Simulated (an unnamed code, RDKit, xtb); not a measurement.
# C5H7Cl2F: ranking a sample of isomers

A sample of isomers of C5H7Cl2F is drawn. Aim: find which of them has the lowest free energy at 298.15 K, then its properties. The sample is small against all isomers, and the most stable one of this formula need not be in it.

Plan: many cheap relaxations first (GFN2-xTB), then density-functional screening, relaxation at PBE-D3(BJ)/def2-SVP, vibrations (at GFN2-xTB) and a final energy. The numbers are computed, not measured.

### Step 1. Possible bonding patterns

Isomers were taken from a list of plausible structures; this is a sample, not all of them. That gives 14 candidates.

```csv
label,SMILES,spin
c052,F[C@@H]1CC[C@@H]1C(Cl)Cl,singlet
c071,C/C(CF)=C(/Cl)CCl,singlet
c084,C=C(CC)C(F)(Cl)Cl,singlet
c112,FC/C(Cl)=C\CCCl,singlet
c211,C/C=C(/C)C(F)(Cl)Cl,singlet
c249,C/C(F)=C\C(C)(Cl)Cl,singlet
c442,F[C@@H](Cl)C[C@H]1C[C@H]1Cl,singlet
c487,C=C(C)CC(F)(Cl)Cl,singlet
c590,FC1C[C@@H](Cl)[C@H](Cl)C1,singlet
c592,FC[C@H](Cl)/C=C/CCl,singlet
c606,C=CC(Cl)(Cl)[C@H](C)F,singlet
c615,C/C=C\CC(F)(Cl)Cl,singlet
c831,C=C(C)[C@H](F)C(Cl)Cl,singlet
c962,FC1(C(Cl)Cl)CCC1,singlet
```

Candidates are built by distance geometry, with a force field where one applies, in up to four conformers (letters a to d).

### Step 2. Search with GFN2-xTB

All 44 starts are relaxed the same way. One of them, c590a (taken from a list of plausible isomers, embedded by distance geometry and MMFF94), in full:

File start.xyz:

```xyz
15
c590a
C      0.275542    -1.800089     1.540874
C      1.381866    -0.787721     1.252279
C      1.009181    -0.214504    -0.196257
C     -0.520131    -0.237122    -0.177079
C     -0.842764    -1.509165     0.539076
Cl     1.654603    -1.349079    -1.440677
Cl    -1.163780     1.187529     0.706428
F     -0.170118    -1.579795     2.797641
H      0.638920    -2.841361     1.497178
H      2.372875    -1.272983     1.229580
H      1.403821     0.023000     1.969710
H      1.499351     0.724728    -0.363418
H     -0.912172    -0.187630    -1.197437
H     -0.881436    -2.342746    -0.183576
H     -1.831985    -1.529097     1.027786
```

Launch:

```console
$ xtb start.xyz --gfn 2 --opt
```

Standard output (excerpt; [...] marks lines left out):

```text
* xtb version 6.7.1
[...]
          :  # basis functions                  51          :
[...]
          :  # electrons                        48          :
[...]
          :  Hamiltonian                  GFN2-xTB          :
[...]
          :  net charge                          0          :
          :  unpaired electrons                  0          :
[...]
   *** convergence criteria satisfied after 13 iterations ***
[...]
   *** GEOMETRY OPTIMIZATION CONVERGED AFTER 6 ITERATIONS ***
[...]
   *** convergence criteria satisfied after 3 iterations ***
[...]
         ::                     SUMMARY                     ::
         :::::::::::::::::::::::::::::::::::::::::::::::::::::
         :: total energy             -28.130432213818 Eh    ::
         :: gradient norm              0.000964235902 Eh/a0 ::
         :: HOMO-LUMO gap              6.139492634624 eV    ::
         ::.................................................::
         :: SCC energy               -28.330260723360 Eh    ::
         :: -> isotropic ES            0.024642613354 Eh    ::
         :: -> anisotropic ES          0.000326533796 Eh    ::
         :: -> anisotropic XC          0.003341833772 Eh    ::
         :: -> dispersion             -0.012801246844 Eh    ::
         :: repulsion energy           0.199828509542 Eh    ::
         :: add. restraining           0.000000000000 Eh    ::
         :: total charge               0.000000000000 e     ::
         :::::::::::::::::::::::::::::::::::::::::::::::::::::
[...]
        24        2.0000           -0.4259403             -11.5904 (HOMO)
        25                         -0.2003181              -5.4509 (LUMO)
[...]
     #   Z          covCN         q      C6AA      α(0)
     1   6          3.674     0.144    18.465     6.158
     2   6          3.852    -0.076    21.911     6.658
     3   6          3.829     0.063    19.499     6.283
     4   6          3.827     0.064    19.488     6.281
     5   6          3.847    -0.076    21.917     6.659
     6  17          0.958    -0.197   105.344    15.702
     7  17          0.952    -0.186   104.987    15.676
     8   9          0.784    -0.249    11.756     4.050
     9   1          0.924     0.056     2.247     2.344
    10   1          0.925     0.069     2.094     2.263
    11   1          0.924     0.086     1.915     2.164
    12   1          0.925     0.075     2.033     2.230
    13   1          0.925     0.073     2.058     2.243
    14   1          0.925     0.066     2.129     2.282
[...]
     #   Z sym  total        # sym  WBO       # sym  WBO       # sym  WBO
 ---------------------------------------------------------------------------
     1   6      3.908 --     5      0.989     2      0.988     9      0.966
                             8      0.935
     2   6      3.989 --     3      1.007     1      0.988    10      0.974
                            11      0.964
     3   6      3.943 --     2      1.007     4      0.997    12      0.968
                             6      0.931
     4   6      3.946 --     5      1.004     3      0.997    13      0.969
                             7      0.937
     5   6      3.990 --     4      1.004     1      0.989    14      0.971
                            15      0.969
     6  17      1.006 --     3      0.931
     7  17      1.013 --     4      0.937
     8   9      1.007 --     1      0.935
[...]
molecular dipole:
                 x           y           z       tot (Debye)
 q only:        0.191      -0.305      -0.339
   full:        0.215      -0.251      -0.483       1.487
molecular quadrupole (traceless):
[...]
          | TOTAL ENERGY              -28.130432213818 Eh   |
          | GRADIENT NORM               0.000964235902 Eh/α |
          | HOMO-LUMO GAP               6.139492634624 eV   |
           -------------------------------------------------
[...]
```

### Step 3. Distinct minima at GFN2-xTB

44 of the 44 relaxations converged; 2 ended on a minimum already found. 42 distinct structures remain, the lowest 22 here:

```csv
label,start,SMILES after,spin,energy (kcal/mol)
c590a,drawn,FC1C[C@@H](Cl)[C@H](Cl)C1,singlet,0.0
c962b,drawn,FC1(C(Cl)Cl)CCC1,singlet,18.9
c052a,drawn,F[C@@H]1CC[C@@H]1C(Cl)Cl,singlet,19.0
c052b,drawn,F[C@@H]1CC[C@@H]1C(Cl)Cl,singlet,19.6
c962a,drawn,FC1(C(Cl)Cl)CCC1,singlet,20.3
c249a,drawn,C/C(F)=C\C(C)(Cl)Cl,singlet,20.4
c052c,drawn,F[C@@H]1CC[C@@H]1C(Cl)Cl,singlet,21.3
c071b,drawn,C/C(CF)=C(/Cl)CCl,singlet,23.8
c249b,drawn,C/C(F)=C\C(C)(Cl)Cl,singlet,23.8
c442a,drawn,F[C@@H](Cl)C[C@H]1C[C@H]1Cl,singlet,25.2
c442c,drawn,F[C@@H](Cl)C[C@H]1C[C@H]1Cl,singlet,25.8
c442b,drawn,F[C@@H](Cl)C[C@H]1C[C@H]1Cl,singlet,25.9
c442d,drawn,F[C@@H](Cl)C[C@H]1C[C@H]1Cl,singlet,26.0
c211a,drawn,C/C=C(/C)C(F)(Cl)Cl,singlet,26.4
c112d,drawn,FC/C(Cl)=C\CCCl,singlet,26.8
c112c,drawn,FC/C(Cl)=C\CCCl,singlet,26.8
c211b,drawn,C/C=C(/C)C(F)(Cl)Cl,singlet,27.1
c112a,drawn,FC/C(Cl)=C\CCCl,singlet,27.3
c112b,drawn,FC/C(Cl)=C\CCCl,singlet,27.6
c487a,drawn,C=C(C)CC(F)(Cl)Cl,singlet,28.3
c487d,drawn,C=C(C)CC(F)(Cl)Cl,singlet,28.5
c487c,drawn,C=C(C)CC(F)(Cl)Cl,singlet,28.7
```

### Step 4. Second filter: single points

A choice of the minima (the low ones first, few conformers of a pattern, up to a cap) and the lowest that fell apart get a single point at r2SCAN-D4/def2-SVP on the tight-binding geometry, and one at HF/STO-3G for comparison. The lowest singlets are also tried as triplets at the same geometry (label ending in t). Within 30 kcal/mol but not screened, among others: c052c, c442b, c442d, c112a, c112b, c487c, c615b, c084c, c487b, c615a and 2 more. The first, c590a:

File input.yaml:

```yaml
crystal:
  periodic: [false, false, false]
  atoms:
    - {symbol: C, position_ang: [0.275619, -1.800734, 1.540862]}
    - {symbol: C, position_ang: [1.387951, -0.793872, 1.209641]}
    - {symbol: C, position_ang: [1.031971, -0.231358, -0.159370]}
    - {symbol: C, position_ang: [-0.490247, -0.256017, -0.191623]}
    - {symbol: C, position_ang: [-0.854412, -1.550344, 0.530074]}
    - {symbol: Cl, position_ang: [1.639198, -1.314298, -1.448830]}
    - {symbol: Cl, position_ang: [-1.097007, 1.170979, 0.702879]}
    - {symbol: F, position_ang: [-0.174568, -1.589621, 2.826079]}
    - {symbol: H, position_ang: [0.621762, -2.838506, 1.521646]}
    - {symbol: H, position_ang: [2.379457, -1.241124, 1.227017]}
    - {symbol: H, position_ang: [1.352278, 0.009063, 1.948070]}
    - {symbol: H, position_ang: [1.456979, 0.752578, -0.354120]}
    - {symbol: H, position_ang: [-0.903108, -0.188986, -1.197647]}
    - {symbol: H, position_ang: [-0.899253, -2.363531, -0.193764]}
    - {symbol: H, position_ang: [-1.812846, -1.480263, 1.041195]}
basis:
  gaussian: {orbitals: def2-SVP}
hamiltonian: {xc: {name: r2SCAN}, dispersion: d4}
scf: {lower_state_search: off}
```

Launch:

```console
$ dft run input.yaml --threads 4 --pin off --max-ram 7830MiB --events-out events.jsonl --progress --plain --runs-dir runs
```

Standard output (excerpt; [...] marks lines left out):

```text
Warning: RAYON_NUM_THREADS=4 ignored (pool sized by the plan → 4); use --threads N
Functional definition: r2SCAN
  name "r2SCAN"
[...]
1734 factors; their error is unknown
[...]
mean field -33041.90992538 eV, -1214.2677931466 hartree, gradient 4.2e-6 eV, S^2 0.000000; 0 other end points of the search recorded, 0 dependent functions left out
reference -33041.90993448 eV, -1214.2677934810 hartree; 40, 40 occupied and 115, 115 virtual orbitals, 1734 factors
Total energy: -33042.02939502 eV, -1214.2721835752 hartree
Checks for a lower state left out: stability, starts, cluster_reference, orbital_swaps, neighbouring_geometries, increment
```

It took 3.3 s on 4 threads of Arm Neoverse V1, shared host; peak memory 0.24 GiB.

Relative energies in kcal/mol, each column from its lowest structure that stays in one piece:

```
 label                       SMILES     spin  GFN2-xTB  HF/STO-3G  r2SCAN-D4/def2-SVP
 c590a    FC1C[C@@H](Cl)[C@H](Cl)C1  singlet       0.0        0.0                 0.0
 c249a          C/C(F)=C\C(C)(Cl)Cl  singlet      20.4       42.5                15.9
 c487d            C=C(C)CC(F)(Cl)Cl  singlet      28.5       46.2                18.9
 c487a            C=C(C)CC(F)(Cl)Cl  singlet      28.3       45.8                18.9
 c211a          C/C=C(/C)C(F)(Cl)Cl  singlet      26.4       45.1                19.2
 c211b          C/C=C(/C)C(F)(Cl)Cl  singlet      27.1       45.1                19.2
 c249b          C/C(F)=C\C(C)(Cl)Cl  singlet      23.8       45.5                19.7
 c962b             FC1(C(Cl)Cl)CCC1  singlet      18.9       27.7                21.2
 c071b            C/C(CF)=C(/Cl)CCl  singlet      23.8       46.1                21.6
 c962a             FC1(C(Cl)Cl)CCC1  singlet      20.3       26.6                22.1
 c442a  F[C@@H](Cl)C[C@H]1C[C@H]1Cl  singlet      25.2       40.0                22.2
 c052a     F[C@@H]1CC[C@@H]1C(Cl)Cl  singlet      19.0       27.8                23.5
 c442c  F[C@@H](Cl)C[C@H]1C[C@H]1Cl  singlet      25.8       40.3                23.5
 c052b     F[C@@H]1CC[C@@H]1C(Cl)Cl  singlet      19.6       28.6                23.6
 c112c              FC/C(Cl)=C\CCCl  singlet      26.8       47.4                24.6
 c112d              FC/C(Cl)=C\CCCl  singlet      26.8       47.5                24.7
c249at          C/C(F)=C\C(C)(Cl)Cl  triplet         –          –               101.8
c487dt            C=C(C)CC(F)(Cl)Cl  triplet         –          –               112.2
c590at    FC1C[C@@H](Cl)[C@H](Cl)C1  triplet         –          –               147.5
```

### Step 5. Third filter: density-functional geometries

4 candidates are relaxed at PBE-D3(BJ)/def2-SVP (chosen among the lowest in one piece, one conformer a pattern). The first, c590a:

input.yaml: that of step 4 with these lines changed.

```diff
@@ -19,4 +19,10 @@
 basis:
-  gaussian: {orbitals: def2-SVP}
-hamiltonian: {xc: {name: r2SCAN}, dispersion: d4}
-scf: {lower_state_search: off}
+  gaussian:
+    orbitals: def2-SVP
+hamiltonian:
+  xc: {name: PBE}
+  dispersion: d3bj
+scf:
+  lower_state_search: off
+relax:
+  f_tol: 0.006
```

Launch:

```console
$ dft run input.yaml --threads 4 --pin off --max-ram 7830MiB --events-out events.jsonl --progress --plain --runs-dir runs
```

Standard output (excerpt; [...] marks lines left out):

```text
Warning: RAYON_NUM_THREADS=4 ignored (pool sized by the plan → 4); use --threads N
[...]
Functional definition: PBE
  name "PBE"
[...]
1734 factors; their error is unknown
[...]
mean field -33027.82215008 eV, -1213.7500769535 hartree, gradient 6.2e-6 eV, S^2 0.000000; 0 other end points of the search recorded, 0 dependent functions left out
[...]
reference -33027.82218394 eV, -1213.7500781979 hartree; 40, 40 occupied and 115, 115 virtual orbitals, 1734 factors
relax step   1: F+E_penalty+E_count = -33028.29520974 eV  Δ(F+E_penalty+E_count) = +0.000e0 eV  max|allowed force component| = 7.052e-1 eV/Å  Δτ_max = 0.0000 Å  (20 SCF iters, accepted)
[...]
relax step   4: F+E_penalty+E_count = -33028.37618271 eV  Δ(F+E_penalty+E_count) = -1.181e-3 eV  max|allowed force component| = 5.870e-2 eV/Å  Δτ_max = 0.0088 Å  (22 SCF iters, accepted)
[...]
Atom 6 at    -1.074488     1.200187     0.752399 Å, force     0.000579    -0.001475     0.001879 eV/Å
Atom 7 at    -0.178947    -1.578924     2.859296 Å, force    -0.002008     0.003604    -0.005277 eV/Å
Atom 8 at     0.622428    -2.854162     1.518477 Å, force     0.001719    -0.000911    -0.000498 eV/Å
Atom 9 at     2.413748    -1.214728     1.256773 Å, force    -0.001907     0.000648    -0.000618 eV/Å
Atom 10 at     1.314848     0.027470     1.949611 Å, force    -0.000897    -0.000479     0.000907 eV/Å
Atom 11 at     1.473094     0.750582    -0.393827 Å, force    -0.000453    -0.000517    -0.000195 eV/Å
Atom 12 at    -0.917690    -0.146478    -1.201992 Å, force     0.000456     0.000363    -0.000294 eV/Å
Atom 13 at    -0.862934    -2.368136    -0.223808 Å, force     0.001087    -0.000653     0.000207 eV/Å
Atom 14 at    -1.845682    -1.526618     1.020219 Å, force    -0.001783     0.000597     0.000035 eV/Å
Dipole moment:     0.085847    -0.113119    -0.182945 e Å
Checks for a lower state left out: stability, starts, cluster_reference, orbital_swaps, neighbouring_geometries, increment
```

Wall time 9.3 s (4 threads of Arm Neoverse V1, shared host); peak memory 0.23 GiB.

Energy change by step (eV): 0.0000, -0.0687, -0.0798, -0.0810, -0.0812.

After the run. Bond lengths: C1–C2 1.546 Å, C2–C3 1.528 Å, C3–C4 1.536 Å, C1–C5 1.547 Å, C4–C5 1.531 Å, C3–Cl6 1.826 Å, C4–Cl7 1.820 Å, C1–F8 1.393 Å, C1–H9 1.110 Å, C2–H10 1.105 Å, C2–H11 1.109 Å, C3–H12 1.105 Å, C4–H13 1.105 Å, C5–H14 1.108 Å, C5–H15 1.105 Å. Some angles: C1–C2–C3 105.8°, C2–C1–C5 105.9°, C2–C1–F8 109.9°, C5–C1–F8 111.2°, C2–C3–C4 103.9°, C2–C3–Cl6 110.6°, C4–C3–Cl6 107.8°, C3–C4–C5 103.5°, C3–C4–Cl7 107.8°, C5–C4–Cl7 111.4°.

### Step 6. The relaxed candidates

| label | spin | r2SCAN-D4/def2-SVP (kcal/mol) | PBE-D3(BJ)/def2-SVP, relaxed (kcal/mol) | time |
| --- | --- | --- | --- | --- |
| c590a | singlet | 0.0 | 0.0 | 9.3 s |
| c249a | singlet | 15.9 | 14.5 | 14 s |
| c487d | singlet | 18.9 | 17.6 | 17 s |
| c211a | singlet | 19.2 | 17.7 | 10 s |

c590a: Bond lengths: C1–C2 1.546 Å, C2–C3 1.528 Å, C3–C4 1.536 Å, C1–C5 1.547 Å, C4–C5 1.531 Å, C3–Cl6 1.826 Å, C4–Cl7 1.820 Å, C1–F8 1.393 Å, C1–H9 1.110 Å, C2–H10 1.105 Å, C2–H11 1.109 Å, C3–H12 1.105 Å, C4–H13 1.105 Å, C5–H14 1.108 Å, C5–H15 1.105 Å. Some angles: C1–C2–C3 105.8°, C2–C1–C5 105.9°, C2–C1–F8 109.9°, C5–C1–F8 111.2°, C2–C3–C4 103.9°, C2–C3–Cl6 110.6°, C4–C3–Cl6 107.8°, C3–C4–C5 103.5°, C3–C4–Cl7 107.8°, C5–C4–Cl7 111.4°.

c249a: Bond lengths: C1–C2 1.486 Å, C2–C3 1.350 Å, C3–C4 1.496 Å, C4–C5 1.521 Å, C4–Cl6 1.840 Å, C4–Cl7 1.840 Å, C2–F8 1.351 Å, C1–H9 1.110 Å, C1–H10 1.103 Å, C1–H11 1.110 Å, C3–H12 1.101 Å, C5–H13 1.105 Å, C5–H14 1.108 Å, C5–H15 1.108 Å. Some angles: C1–C2–C3 129.8°, C1–C2–F8 112.7°, C3–C2–F8 117.6°, C2–C3–C4 127.1°, C3–C4–C5 112.6°, C3–C4–Cl6 111.0°, C3–C4–Cl7 111.0°, C5–C4–Cl6 107.6°, C5–C4–Cl7 107.6°, Cl6–C4–Cl7 106.8°.

c487d: Bond lengths: C1–C2 1.348 Å, C2–C3 1.505 Å, C2–C4 1.520 Å, C4–C5 1.529 Å, C5–Cl6 1.806 Å, C5–Cl7 1.809 Å, C5–F8 1.353 Å, C1–H9 1.101 Å, C1–H10 1.101 Å, C3–H11 1.110 Å, C3–H12 1.107 Å, C3–H13 1.112 Å, C4–H14 1.109 Å, C4–H15 1.107 Å. Some angles: C1–C2–C3 123.1°, C1–C2–C4 120.4°, C3–C2–C4 116.5°, C2–C4–C5 114.3°, C4–C5–Cl6 112.0°, C4–C5–Cl7 109.7°, C4–C5–F8 110.8°, Cl6–C5–Cl7 108.7°, Cl6–C5–F8 107.7°, Cl7–C5–F8 107.7°.

c211a: Bond lengths: C1–C2 1.495 Å, C2–C3 1.354 Å, C3–C4 1.507 Å, C3–C5 1.518 Å, C5–Cl6 1.816 Å, C5–Cl7 1.816 Å, C5–F8 1.357 Å, C1–H9 1.111 Å, C1–H10 1.111 Å, C1–H11 1.103 Å, C2–H12 1.105 Å, C4–H13 1.106 Å, C4–H14 1.110 Å, C4–H15 1.110 Å. Some angles: C1–C2–C3 129.4°, C2–C3–C4 122.4°, C2–C3–C5 123.2°, C4–C3–C5 114.4°, C3–C5–Cl6 112.0°, C3–C5–Cl7 111.9°, C3–C5–F8 110.7°, Cl6–C5–Cl7 109.0°, Cl6–C5–F8 106.5°, Cl7–C5–F8 106.5°.

### Step 7. Vibrations and thermal terms

The lowest few in one piece go on as finalists (c211a drops out). In this search the thermal terms come from GFN2-xTB at its own nearest minimum. The first, c590a:

File start.xyz:

```xyz
15
c590a
C      0.269937    -1.801949     1.559972
C      1.391761    -0.796509     1.211406
C      1.039118    -0.239610    -0.166633
C     -0.497073    -0.249192    -0.185699
C     -0.855919    -1.554830     0.528847
Cl     1.621574    -1.363136    -1.482930
Cl    -1.074488     1.200187     0.752399
F     -0.178947    -1.578924     2.859296
H      0.622428    -2.854162     1.518477
H      2.413748    -1.214728     1.256773
H      1.314848     0.027470     1.949611
H      1.473094     0.750582    -0.393827
H     -0.917690    -0.146478    -1.201992
H     -0.862934    -2.368136    -0.223808
H     -1.845682    -1.526618     1.020219
```

Launch:

```console
$ xtb start.xyz --gfn 2 --ohess tight
```

Standard output (excerpt; [...] marks lines left out):

```text
* xtb version 6.7.1
[...]
          :  # basis functions                  51          :
[...]
          :  # electrons                        48          :
[...]
          :  Hamiltonian                  GFN2-xTB          :
[...]
          :  net charge                          0          :
          :  unpaired electrons                  0          :
[...]
   *** convergence criteria satisfied after 13 iterations ***
[...]
   *** GEOMETRY OPTIMIZATION CONVERGED AFTER 13 ITERATIONS ***
[...]
   *** convergence criteria satisfied after 3 iterations ***
[...]
         ::                     SUMMARY                     ::
         :::::::::::::::::::::::::::::::::::::::::::::::::::::
         :: total energy             -28.130447225876 Eh    ::
         :: gradient norm              0.000130842678 Eh/a0 ::
         :: HOMO-LUMO gap              6.140465389947 eV    ::
         ::.................................................::
         :: SCC energy               -28.330258939649 Eh    ::
         :: -> isotropic ES            0.024556580859 Eh    ::
         :: -> anisotropic ES          0.000315352792 Eh    ::
         :: -> anisotropic XC          0.003332686783 Eh    ::
         :: -> dispersion             -0.012796325930 Eh    ::
         :: repulsion energy           0.199811713773 Eh    ::
         :: add. restraining           0.000000000000 Eh    ::
         :: total charge              -0.000000000000 e     ::
         :::::::::::::::::::::::::::::::::::::::::::::::::::::
[...]
        24        2.0000           -0.4262147             -11.5979 (HOMO)
        25                         -0.2005572              -5.4574 (LUMO)
[...]
molecular dipole:
                 x           y           z       tot (Debye)
 q only:        0.183      -0.285      -0.337
   full:        0.207      -0.229      -0.486       1.464
molecular quadrupole (traceless):
[...]
          | TOTAL ENERGY              -28.130447225920 Eh   |
          | TOTAL ENTHALPY            -28.010276264079 Eh   |
          | TOTAL FREE ENERGY         -28.052867345186 Eh   |
          | GRADIENT NORM               0.000130088264 Eh/α |
[...]
```

### Step 8. Thermal terms of the finalists

As xtb prints them, at 298.15 K, with its own treatment of low modes:

```
label                     SMILES     spin  lowest mode (cm⁻¹)  zero-point (kcal/mol)  G − E (kcal/mol)
c590a  FC1C[C@@H](Cl)[C@H](Cl)C1  singlet                  34                   69.9              48.7
c249a        C/C(F)=C\C(C)(Cl)Cl  singlet                  15                   67.0              44.6
c487d          C=C(C)CC(F)(Cl)Cl  singlet                  35                   67.2              45.2
```

(Continued in part 2 of 2.)
